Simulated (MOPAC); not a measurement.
# AM1 run of C2H6SiTe (SMILES C=C[Te][SiH3])

Aim: the vertical ionisation energy of C2H6SiTe at AM1, from 2 runs. 

Program for the calculation: MOPAC 23.2.5.

5 further runs of the same task are left out: 5 set aside as unsound or not needed.

**1. The structure to begin with**

C2H6SiTe has 10 atoms, charge 0, and is taken as a singlet. SMILES: `C=C[Te][SiH3]`. The shape was relaxed beforehand at AM1. This is one conformer, not always the lowest.

Bond lengths: C1–C2 1.332 Å, C2–Te3 1.943 Å, Te3–Si4 2.573 Å, C1–H5 1.100 Å, C1–H6 1.099 Å, C2–H7 1.106 Å, Si4–H8 1.463 Å, Si4–H9 1.462 Å, Si4–H10 1.462 Å. Some angles: C1–C2–Te3 123.4°, C2–Te3–Si4 101.5°, C1–C2–H7 117.5°, Te3–C2–H7 119.0°, C2–C1–H5 122.3°, C2–C1–H6 123.0°, Te3–Si4–H8 110.4°, Te3–Si4–H9 110.4°, Te3–Si4–H10 104.3°, H5–C1–H6 114.6°.

**2. Vibrational wavenumbers at AM1**

Input file c2h6site.mop:

```
AM1 SINGLET FORCE THERMO(200,600,200) THREADS=1 AUX(PRECISION=6)
C2H6SiTe, AM1

C     -0.684416 +1     1.879469 +1    -1.398551 +1
C      0.002413 +1     0.940575 +1    -0.750572 +1
Te     0.088309 +1     0.822003 +1     1.187369 +1
Si     0.545526 +1    -1.686978 +1     1.528441 +1
H     -0.669732 +1     1.968215 +1    -2.494492 +1
H     -1.304696 +1     2.628336 +1    -0.886467 +1
H      0.588546 +1     0.225635 +1    -1.357457 +1
H     -0.640163 +1    -2.472077 +1     1.185573 +1
H      1.679999 +1    -2.113869 +1     0.710138 +1
H      0.851008 +1    -1.806910 +1     2.953595 +1
```

Launch:

```
mopac c2h6site.mop
```

c2h6site.out, shortened:

```text
MOPAC v23.2.5
AM1 CALCULATION RESULTS
[...]
           Empirical Formula: C2 H6 Te Si  =    10 atoms
      MOLECULAR POINT GROUP   :   C1
[...]
 DIPOLE           X         Y         Z       TOTAL
 POINT-CHG.     0.215     1.392    -0.176     1.419
 HYBRID        -0.000    -2.144     0.503     2.203
 SUM            0.215    -0.753     0.327     0.848
          GRADIENT NORM =   0.10348
[...]
         ENERGY IS NOT MEANINGFULL. ZERO POINT ENERGY PRINTED
[...]
 FREQUENCY           -29.79         Si 4 -- H 10         +29.6% (-99.9%)      0.2%
[...]
 FREQUENCY            44.58         C  1 -- C  2         +27.5% (978.6%)      0.0%
[...]
 FREQUENCY          2244.62         Si 4 -- H 10         +97.6% ( 98.6%)    100.0%
[...]
 FREQUENCY          3122.43         C  2 -- H  7         +87.9% ( 95.1%)     99.9%
[...]
 FREQUENCY          3162.02         C  1 -- H  5         +55.3% ( 76.5%)     98.7%
[...]
 FREQUENCY          3200.87         C  1 -- H  6         +59.9% ( 77.0%)     97.2%
[...]
   TEMP. (K)   PARTITION FUNCTION   H.O.F.    ENTHALPY  HEAT CAPACITY ENTROPY
                                   KCAL/MOL   CAL/MOLE    CAL/K/MOL  CAL/K/MOL
 298.00  VIB.     0.2114D+03                  2777.2215    17.4340    19.9583
         ROT.     0.2233D+06                   888.2803     2.9808    27.4558
         INT.     0.4720D+08                  3665.5018    20.4148    47.4142
         TRA.     0.2448D+28                  1480.4672     4.9680    41.5617
         TOT.                       21.666    5145.9690    25.3828    88.9759
 200.00  VIB.     0.4354D+02                  1319.3615    12.1703    14.0959
         ROT.     0.1228D+06                   596.1613     2.9808    26.2672
[...]
           FORCE CONSTANT IN CARTESIAN COORDINATES (Millidynes/A)
    ATOM   CHEMICAL       X               Y               Z
   NUMBER   SYMBOL  FORCE CONSTANT  FORCE CONSTANT  FORCE CONSTANT
      1       C       14.992633        8.693809        2.116427
      2       C       13.944599        7.559778        1.690360
      3      Te        3.131027        3.804041        0.542154
      4      Si        3.201339        4.203062        3.895106
      5       H        2.217321        4.133902        0.351769
      6       H        2.302980        4.096202        0.367265
      7       H        1.902984        4.353353        0.378562
      8       H        0.255554        0.305696        2.720890
      9       H        0.472322        2.042177        0.773204
     10       H        1.279002        1.765916        0.253881
[...]
 * JOB ENDED NORMALLY *
[...]
```

Run time: 0.1 s. Hardware: 1 thread of Intel Xeon 6975P-C (Granite Rapids), shared host.

**3. The doublet cation: the energy at AM1**

Input file input.mop:

```
DISP CHARGE=1 UHF 1SCF AM1 AUX(PRECISION=9) THREADS=1
C2H6SiTe

C -0.684416 1 1.879469 1 -1.398551 1
C 0.002413 1 0.940575 1 -0.750572 1
Te 0.088309 1 0.822003 1 1.187369 1
Si 0.545526 1 -1.686978 1 1.528441 1
H -0.669732 1 1.968215 1 -2.494492 1
H -1.304696 1 2.628336 1 -0.886467 1
H 0.588546 1 0.225635 1 -1.357457 1
H -0.640163 1 -2.472077 1 1.185573 1
H 1.679999 1 -2.113869 1 0.710138 1
H 0.851008 1 -1.806910 1 2.953595 1
```

Launch:

```
mopac input.mop
```

input.out, shortened:

```text
MOPAC v23.2.5
AM1 CALCULATION RESULTS
[...]
           Empirical Formula: C2 H6 Te Si  =    10 atoms
      MOLECULAR POINT GROUP   :   C1
[...]
     SCF FIELD WAS ACHIEVED
[...]
                              SUM =        182.09456 KCAL/MOL = FINAL HEAT OF FORMATION
          TOTAL ENERGY            =       -556.45460 EV
          ELECTRONIC ENERGY       =      -1717.83739 EV
          CORE-CORE REPULSION     =       1161.38279 EV
          COSMO AREA              =        148.83 SQUARE ANGSTROMS
          COSMO VOLUME            =        144.87 CUBIC ANGSTROMS
          IONIZATION POTENTIAL    =         13.312156 EV
          ALPHA SOMO LUMO (EV)    =        -13.636 -6.046
          BETA  SOMO LUMO (EV)    =        -13.312 -6.716
          NO. OF ALPHA ELECTRONS  =         12
          NO. OF BETA  ELECTRONS  =         11
          MOLECULAR WEIGHT        =        185.7549         POINT GROUP:  C1
[...]
              NET ATOMIC CHARGES AND DIPOLE CONTRIBUTIONS
  ATOM NO.   TYPE          CHARGE      No. of ELECS.   s-Pop       p-Pop
    1          C          -0.057953        4.0580     1.25655     2.80140
    2          C          -0.512464        4.5125     1.26764     3.24482
    3         Te           0.954864        5.0451     1.91676     3.12838
    4         Si           0.399587        3.6004     0.91813     2.68228
    5          H           0.156016        0.8440     0.84398
    6          H           0.135837        0.8642     0.86416
    7          H           0.161258        0.8387     0.83874
    8          H          -0.077314        1.0773     1.07731
    9          H          -0.082759        1.0828     1.08276
   10          H          -0.077072        1.0771     1.07707
 DIPOLE           X         Y         Z       TOTAL
 POINT-CHG.    -0.495     1.164     0.938     1.574
 HYBRID         0.193    -0.981    -1.967     2.206
 SUM           -0.302     0.183    -1.029     1.087
[...]
                    (S**2)  =    0.925664
[...]
 * JOB ENDED NORMALLY *
[...]
```

It took 0.04 s on 1 thread of Intel Xeon 6975P-C (Granite Rapids), shared host.

**4. Outcome**

At AM1:

```
                                          quantity                 value
                     run 2, AM1: heat of formation         21.7 kcal/mol
            run 2, AM1: lowest harmonic wavenumber  30i cm⁻¹ (imaginary)
           run 2, AM1: highest harmonic wavenumber             3201 cm⁻¹
                      doublet cation: total energy          -20.44933 Eh
        doublet cation: HOMO energy (over α and β)             -13.31 eV
        doublet cation: LUMO energy (over α and β)              -6.72 eV
                 doublet cation: heat of formation        182.1 kcal/mol
                              doublet cation: ⟨S²⟩                 0.926
vertical ionisation energy (to the doublet cation)              6.957 eV
```

What this shows: The vertical ionisation energy comes to 6.96 eV (671 kJ/mol). 1 mode is imaginary (lowest 30i cm⁻¹); so small a value may be numerical noise or a very soft motion. ⟨S²⟩ (doublet cation) is 0.93 where a pure doublet has 0.75: the reference is spin-contaminated.
